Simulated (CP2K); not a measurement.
# PM6 run of CH2Cl2OSi (SMILES O=C[SiH](Cl)Cl), part 2 of 2

CP2K 2026.2.

### Step 3. The distorted shape, same level

File calc.py:

```python
import numpy as np
from ase import Atoms
from ase.calculators.cp2k import CP2K

atoms = Atoms(['O', 'C', 'Si', 'Cl', 'Cl', 'H', 'H'],
              positions=[(-1.777467, 0.481138, 1.012353),
                         (-0.583562, 0.221725, 0.965303),
                         (0.541005, -0.187235, -0.657965),
                         (-0.143151, -1.817700, -1.369741),
                         (0.212351, 1.285997, -1.865804),
                         (0.104209, 0.314418, 1.932642),
                         (1.871531, -0.290931, -0.208230)])
atoms.set_cell([13.6, 13.1, 13.8])
atoms.center()
inp = """
&FORCE_EVAL
 METHOD QUICKSTEP
 &DFT
  CHARGE 0
  MULTIPLICITY 1
  # Quickstep
  &QS
   METHOD PM6
   EPS_DEFAULT 1.0E-10
   &SE
    &COULOMB
     CUTOFF [angstrom] 50
     RC_RANGE [angstrom] 0
    &END COULOMB
    &EXCHANGE
     CUTOFF [angstrom] 50
     RC_RANGE [angstrom] 0
    &END EXCHANGE
   &END SE
  &END QS
  # no periodic images
  &POISSON
   PERIODIC NONE
   POISSON_SOLVER ANALYTIC
  &END POISSON
  # SCF settings
  &SCF
   SCF_GUESS ATOMIC
   EPS_SCF 1.0E-07
   MAX_SCF 30
   &OT ON
    MINIMIZER DIIS
    PRECONDITIONER FULL_SINGLE_INVERSE
   &END OT
   &OUTER_SCF
    EPS_SCF 1.0E-07
    MAX_SCF 10
   &END OUTER_SCF
  &END SCF
  &PRINT
   &MOMENTS
    PERIODIC F
    REFERENCE COM
    MAX_MOMENT 1
   &END MOMENTS
   &MO_CUBES
    NLUMO 3
    NHOMO -1
    WRITE_CUBE F
   &END MO_CUBES
   &HIRSHFELD OFF
   &END HIRSHFELD
  &END PRINT
 &END DFT
 &SUBSYS
 &END SUBSYS
&END FORCE_EVAL
"""
calculator = CP2K(command="cp2k.psmp -s", label="calc", inp=inp, basis_set=None, basis_set_file=None, potential_file=None, pseudo_potential=None, xc=None, cutoff=None, max_scf=None, charge=None, uks=False,
            force_eval_method=None, print_level="LOW", poisson_solver=None, stress_tensor=False)
atoms.calc = calculator
e = atoms.get_potential_energy()
f = atoms.get_forces()
print(f"energy = {e:.6f} eV")
print("forces (eV/angstrom):")
for s, v in zip(atoms.get_chemical_symbols(), f):
    print(f"{s:2s} {v[0]:10.5f} {v[1]:10.5f} {v[2]:10.5f}")
```

Launch:

```
$ OMP_NUM_THREADS=1 python calc.py
```

Standard output:

```text
energy = -1024.444054 eV
forces (eV/angstrom):
O     1.35635   -0.38634    0.28785
C     0.83969    0.31083   -0.51342
Si   -0.98116    1.00290    2.94163
Cl   -0.67304   -2.12299   -0.78169
Cl   -0.05607    1.37770   -0.96560
H    -1.15814   -0.17566   -1.13410
H     0.67238   -0.00644    0.16532
```

calc.out:

```text
CP2K| version string:                                       CP2K version 2026.2
 CP2K| Input file name                                                  calc.inp

 GLOBAL| Basis set file name                                           BASIS_SET
 GLOBAL| Potential file name                                           POTENTIAL
 GLOBAL| Coordinate file name                                      __STD_INPUT__
 GLOBAL| Method name                                                        CP2K
 GLOBAL| Project name                                                       calc
 GLOBAL| Run type                                                   ENERGY_FORCE
 GLOBAL| FFT library                                                       FFTW3
 GLOBAL| Diagonalization library                                       ScaLAPACK
 GLOBAL| Global print level                                                  LOW
 GLOBAL| Total number of message passing processes                             1
 GLOBAL| Number of threads for this process                                    1
 GLOBAL| CPU model name            Intel(R) Xeon(R) Platinum 8375C CPU @ 2.90GHz

 GENERATE|  Preliminary Number of Bonds generated:                             0
 GENERATE|  Achieved consistency in connectivity generation.

 *** WARNING in qs_kind_types.F:2264 :: Information provided in the input ***
 *** file regarding BASIS for KIND <O> will be ignored!                   ***

 *** WARNING in qs_kind_types.F:2264 :: Information provided in the input ***
 *** file regarding BASIS for KIND <C> will be ignored!                   ***

 *** WARNING in qs_kind_types.F:2264 :: Information provided in the input ***
 *** file regarding BASIS for KIND <Si> will be ignored!                  ***

 *** WARNING in qs_kind_types.F:2264 :: Information provided in the input ***
 *** file regarding BASIS for KIND <Cl> will be ignored!                  ***

 *** WARNING in qs_kind_types.F:2264 :: Information provided in the input ***
 *** file regarding BASIS for KIND <H> will be ignored!                   ***

                                   2008 - 2015

 SEMIEMPIRICAL|                             Coulomb Integral cutoff/taper values
 SEMIEMPIRICAL| Cutoff [a.u.]                                             94.486
 SEMIEMPIRICAL| Taper  [a.u.]                                             94.486
 SEMIEMPIRICAL| Range  [a.u.]                                              0.000

 SEMIEMPIRICAL|                            Exchange Integral cutoff/taper values
 SEMIEMPIRICAL| Cutoff [a.u.]                                             94.486
 SEMIEMPIRICAL| Taper  [a.u.]                                             94.486
 SEMIEMPIRICAL| Range  [a.u.]                                              0.000

 TOTAL NUMBERS AND MAXIMUM NUMBERS

  Total number of            - Atomic kinds:                                   5
                             - Atoms:                                          7
                             - Shell sets:                                    15
                             - Shells:                                        15
                             - Primitive Cartesian functions:                 90
                             - Cartesian basis functions:                     40
                             - Spherical basis functions:                     37

  Maximum angular momentum of the orbital basis functions:                     2

 SCF PARAMETERS         Density guess:                                    ATOMIC
                        --------------------------------------------------------
                        max_scf:                                              30
                        max_scf_history:                                       0
                        max_diis:                                              4
                        --------------------------------------------------------
                        eps_scf:                                        1.00E-07
                        eps_scf_history:                                0.00E+00
                        eps_diis:                                       0.00E+00
                        eps_eigval:                                     1.00E-05
                        --------------------------------------------------------
                        level_shift [a.u.]:                             0.000000
                        --------------------------------------------------------
                        Outer loop SCF in use
                        No variables optimised in outer loop
                        eps_scf                                         1.00E-07
                        max_scf                                               10
                        No outer loop optimization
                        step_size                                       5.00E-01

 Extrapolation method: initial_guess

 Number of electrons:                                                         30
 Number of occupied orbitals:                                                 15
 Number of molecular orbitals:                                                15

 Number of orbital functions:                                                 37
 Number of independent orbital functions:                                     37

 SCF WAVEFUNCTION OPTIMIZATION

  ----------------------------------- OT ---------------------------------------
  Minimizer      : DIIS                : direct inversion
                                         in the iterative subspace
                                         using   7 DIIS vectors
                                         safer DIIS on
  Preconditioner : FULL_SINGLE_INVERSE : inversion of
                                         H + eS - 2*(Sc)(c^T*H*c+const)(Sc)^T
  Precond_solver : DEFAULT
  stepsize       :    0.08000000                  energy_gap     :    0.08000000
  eps_taylor     :   0.10000E-15                  max_taylor     :             4
  ----------------------------------- OT ---------------------------------------

  Step     Update method      Time    Convergence         Total energy    Change
  ------------------------------------------------------------------------------
     1 OT DIIS     0.80E-01    0.0     0.23035567       -34.1819217151 -3.42E+01
     2 OT DIIS     0.80E-01    0.0     0.14443597       -35.7403445844 -1.56E+00
     3 OT DIIS     0.80E-01    0.0     0.11420882       -36.3748331178 -6.34E-01
     4 OT DIIS     0.80E-01    0.0     0.08193571       -36.8853188522 -5.10E-01
     5 OT DIIS     0.80E-01    0.0     0.05867916       -37.2058660701 -3.21E-01
     6 OT DIIS     0.80E-01    0.0     0.04063248       -37.4248848233 -2.19E-01
     7 OT DIIS     0.80E-01    0.0     0.02944053       -37.5305552997 -1.06E-01
     8 OT DIIS     0.80E-01    0.0     0.01912684       -37.5907851388 -6.02E-02
     9 OT DIIS     0.80E-01    0.0     0.01415089       -37.6077618152 -1.70E-02
    10 OT DIIS     0.80E-01    0.0     0.01028725       -37.6266730665 -1.89E-02
    11 OT DIIS     0.80E-01    0.0     0.00738511       -37.6338343381 -7.16E-03
    12 OT DIIS     0.80E-01    0.0     0.00549424       -37.6384473435 -4.61E-03
    13 OT DIIS     0.80E-01    0.0     0.00395421       -37.6429809305 -4.53E-03
    14 OT DIIS     0.80E-01    0.0     0.00297586       -37.6446427505 -1.66E-03
    15 OT DIIS     0.80E-01    0.0     0.00233679       -37.6456465082 -1.00E-03
    16 OT DIIS     0.80E-01    0.0     0.00163420       -37.6465190539 -8.73E-04
    17 OT DIIS     0.80E-01    0.0     0.00124204       -37.6469223231 -4.03E-04
    18 OT DIIS     0.80E-01    0.0     0.00095084       -37.6471865650 -2.64E-04
    19 OT DIIS     0.80E-01    0.0     0.00075605       -37.6473524678 -1.66E-04
    20 OT DIIS     0.80E-01    0.0     0.00064747       -37.6474308211 -7.84E-05
    21 OT DIIS     0.80E-01    0.0     0.00048197       -37.6475266861 -9.59E-05
    22 OT DIIS     0.80E-01    0.0     0.00036802       -37.6475741400 -4.75E-05
    23 OT DIIS     0.80E-01    0.0     0.00030370       -37.6475936675 -1.95E-05
    24 OT DIIS     0.80E-01    0.0     0.00024270       -37.6476063453 -1.27E-05
    25 OT DIIS     0.80E-01    0.0     0.00018666       -37.6476152511 -8.91E-06
    26 OT DIIS     0.80E-01    0.0     0.00012935       -37.6476220468 -6.80E-06
    27 OT DIIS     0.80E-01    0.0     0.00009491       -37.6476248647 -2.82E-06
    28 OT DIIS     0.80E-01    0.0     0.00007311       -37.6476260897 -1.23E-06
    29 OT DIIS     0.80E-01    0.0     0.00005939       -37.6476265981 -5.08E-07
    30 OT DIIS     0.80E-01    0.0     0.00005040       -37.6476269039 -3.06E-07

  Leaving inner SCF loop after reaching    30 steps.

  Core-core repulsion energy [eV]:                           1743.22585635174801
  Core Hamiltonian energy [eV]:                             -1642.94715284073459
  Two-electron integral energy [eV]:                        -2249.44546096113481
  Electronic energy [eV]:                                   -2767.66988332130177

  Total energy [eV]:                                        -1024.44402696955422

  Atomic reference energy [eV]:                              1020.79614537695431
  Heat of formation [kcal/mol]:                               -84.12215461623465

  outer SCF iter =    1 RMS gradient =   0.50E-04 energy =        -37.6476269039

  ----------------------------------- OT ---------------------------------------
  Minimizer      : DIIS                : direct inversion
                                         in the iterative subspace
                                         using   7 DIIS vectors
                                         safer DIIS on
  Preconditioner : FULL_SINGLE_INVERSE : inversion of
                                         H + eS - 2*(Sc)(c^T*H*c+const)(Sc)^T
  Precond_solver : DEFAULT
  stepsize       :    0.08000000                  energy_gap     :    0.08000000
  eps_taylor     :   0.10000E-15                  max_taylor     :             4
  ----------------------------------- OT ---------------------------------------

  Step     Update method      Time    Convergence         Total energy    Change
  ------------------------------------------------------------------------------
     1 OT DIIS     0.80E-01    0.0     0.00007449       -37.6476271112 -2.07E-07
     2 OT DIIS     0.80E-01    0.0     0.00005865       -37.6476273302 -2.19E-07
     3 OT DIIS     0.80E-01    0.0     0.00002831       -37.6476276847 -3.54E-07
     4 OT DIIS     0.80E-01    0.0     0.00001878       -37.6476277811 -9.64E-08
     5 OT DIIS     0.80E-01    0.0     0.00001246       -37.6476278456 -6.45E-08
     6 OT DIIS     0.80E-01    0.0     0.00000815       -37.6476278809 -3.53E-08
     7 OT DIIS     0.80E-01    0.0     0.00000457       -37.6476278976 -1.66E-08
     8 OT DIIS     0.80E-01    0.0     0.00000237       -37.6476279023 -4.72E-09
     9 OT DIIS     0.80E-01    0.0     0.00000179       -37.6476279029 -6.16E-10
    10 OT DIIS     0.80E-01    0.0     0.00000087       -37.6476279034 -5.46E-10
    11 OT DIIS     0.80E-01    0.0     0.00000041       -37.6476279035 -1.10E-10
    12 OT DIIS     0.80E-01    0.0     0.00000019       -37.6476279036 -2.19E-11
    13 OT DIIS     0.80E-01    0.0     0.00000015       -37.6476279036 -2.49E-12
    14 OT DIIS     0.80E-01    0.0     0.00000011       -37.6476279036 -2.15E-12
    15 OT DIIS     0.80E-01    0.0     0.00000007       -37.6476279036 -1.22E-12

  *** SCF run converged in    15 steps ***

  Core-core repulsion energy [eV]:                           1743.22585635174801
  Core Hamiltonian energy [eV]:                             -1642.93200711852978
  Two-electron integral energy [eV]:                        -2249.47580681196041
  Electronic energy [eV]:                                   -2767.66991052451021

  Total energy [eV]:                                        -1024.44405417276221

  Atomic reference energy [eV]:                              1020.79614537695431
  Heat of formation [kcal/mol]:                               -84.12278193716467

  outer SCF iter =    2 RMS gradient =   0.69E-07 energy =        -37.6476279036
  outer SCF loop converged in   2 iterations or   45 steps

 SE_DIPOLE| Dipole type                                             non-periodic
 SE_DIPOLE| Moment [a.u.]          -1.28103375       0.30787766       0.23694507
 SE_DIPOLE| Moment [Debye]         -3.25606271       0.78254689       0.60225425
 SE_DIPOLE| Derivative [a.u.]       0.00000000       0.00000000       0.00000000

 *** WARNING in qs_scf_post_se.F:140 :: Printing of MO cube files not ***
 *** implemented for Semi-Empirical method.                           ***

 ENERGY| Total FORCE_EVAL ( QS ) energy [hartree]            -37.647627903567844

 -------------------------------------------------------------------------------
 -                                                                             -
 -                                T I M I N G                                  -
 -                                                                             -
 -------------------------------------------------------------------------------
 SUBROUTINE                       CALLS  ASD         SELF TIME        TOTAL TIME
                                MAXIMUM       AVERAGE  MAXIMUM  AVERAGE  MAXIMUM
 CP2K                                 1  1.0    0.095    0.095    0.497    0.497
 qs_forces                            1  2.0    0.000    0.000    0.388    0.388
 qs_energies                          1  3.0    0.000    0.000    0.383    0.383
 scf_env_do_scf                       1  4.0    0.000    0.000    0.379    0.379
 scf_env_do_scf_inner_loop           45  5.0    0.003    0.003    0.366    0.366
 qs_scf_new_mos                      45  6.0    0.000    0.000    0.325    0.325
 qs_scf_loop_do_ot                   45  7.0    0.000    0.000    0.324    0.324
 ot_scf_mini                         45  8.0    0.001    0.001    0.309    0.309
 dbcsr_multiply_generic             894 11.2    0.017    0.017    0.275    0.275
 ot_mini                             45  9.0    0.000    0.000    0.204    0.204
 qs_ot_get_derivative                45 10.0    0.000    0.000    0.172    0.172
 make_m2s                          1788 12.2    0.009    0.009    0.133    0.133
 qs_ot_get_derivative_diag           29 11.0    0.000    0.000    0.093    0.093
 make_images                       1788 13.2    0.018    0.018    0.083    0.083
 qs_ot_get_p                         47  8.9    0.000    0.000    0.078    0.078
 -------------------------------------------------------------------------------

 -------------------------------------------------------------------------------
```

Run time: 2.2 s. Hardware: 1 thread of Intel Xeon Platinum 8375C at 2.90GHz (Ice Lake), shared host; peak memory 0.19 GiB.

### Step 4. Outcome

What follows sums up all 2 parts.

At PM6:

| quantity | value |
| --- | --- |
| first shape: total energy | -37.66046 Eh |
| first shape: dipole moment | 3.09 D |
| first shape: heat of formation | -92.2 kcal/mol |
| distorted shape: total energy | -37.64763 Eh |
| distorted shape: dipole moment | 3.40 D |
| distorted shape: heat of formation | -84.1 kcal/mol |
| energy change with the atoms displaced | 0.349 eV |

**Reading.** With the atoms displaced the energy rises by 0.35 eV (33.7 kJ/mol). The first shape isn't relaxed at this level, so the change isn't measured from a minimum.
